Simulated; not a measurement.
**CrB2 (P6/mmm): Heisenberg exchange couplings from a Python script**

Program: an electronic-structure code through its Python package. Level of theory: DFT LDA, plane waves, PAW. These are calculated values, not measurements.

## Step 1: Starting point

It takes space group P6/mmm (No. 191, hexagonal). The conventional cell has a = 2.970 Å, b = 2.970 Å, c = 3.070 Å, α = 90.00°, β = 90.00°, γ = 120.00°. Cr (site symmetry 6/mmm) has 12 B at 2.30 Å as nearest neighbours. Around B (site symmetry -6m2) lie 3 B at 1.71 Å and 6 Cr at 2.30 Å.

The script holds or builds the structure itself.

## Step 2: The script

Input file crb2.py:

```python
"""Heisenberg exchange couplings of CrB2."""

import dft as az
import numpy as np

OCCUPATIONS = "fermi_dirac"
SIGMA = 0.1
KGRID = (10, 10, 9)


def main() -> None:
    structure = (
        az.Lattice.from_parameters(2.97, 2.97, 3.07, alpha=90.0, beta=90.0, gamma=120.0)
        .atom("Cr", [0.0, 0.0, 0.0])
        .atom("B", [1 / 3, 2 / 3, 0.5])
        .atom("B", [2 / 3, 1 / 3, 0.5])
        .moments(Cr=3)
    )

    calc = structure.calculation()
    calc = calc.occupations(OCCUPATIONS, width=SIGMA)
    calc = calc.functional(az.Functional.LDA)
    calc = calc.kpoints(*KGRID).spin("collinear")
    calc = calc.eigenstates(nscf_kmesh=(8, 8, 7)).exchange_couplings(magnetic=["Cr"])
    couplings = calc.run(threads=1).exchange_couplings().to_plain()
    for atom in couplings["atoms"]:
        print(atom["site"]["symbol"], atom["role"], "moment", round(atom["moment_mub"], 3), "muB")
    shells = {}
    for pair in couplings["pairs"]:
        key = (pair["site"], pair["partner"], round(float(np.linalg.norm(pair["displacement_ang"])), 2))
        shells.setdefault(key, []).append(1000 * pair["coupling_ev"])
    print("site partner distance (A)  count  mean J (meV)")
    for (i, j, d), values in sorted(shells.items(), key=lambda item: item[0][2])[:8]:
        print(f"{i:4d} {j:7d} {d:12.2f} {len(values):6d} {np.mean(values):13.3f}")
    print("mean-field order:", couplings["mean_field_order"])


if __name__ == "__main__":
    main()
```

## Step 3: The calls as engine input

The engine receives this input:

```yaml
crystal:
  lattice:
    a: 2.97
    b: 2.97
    c: 3.07
    alpha: 90.0
    beta: 90.0
    gamma: 120.0
  atoms:
    - { symbol: Cr, position: [0.0, 0.0, 0.0] }
    - { symbol: B, position: [0.3333333333333333, 0.6666666666666666, 0.5] }
    - { symbol: B, position: [0.6666666666666666, 0.3333333333333333, 0.5] }
kpoints:
  mp_grid:
    grid: [10, 10, 9]
hamiltonian:
  xc: lda
magnetization:
  spin_polarized: true
  per_species:
    Cr: 3.0
scf:
  occupations:
    method: fermi_dirac
    width: 0.1
output:
  eigenstates:
    nscf_kmesh:
      grid: [8, 8, 7]
    exchange_couplings:
      magnetic:
        - { species: Cr }
```

## Step 4: Running it

Command:

```console
$ python crb2.py
```

Q: Estimate wall time and peak memory on 1 thread of Intel Xeon 6975P-C (Granite Rapids), shared host.

About 10 s, with a peak of 0.58 GiB.
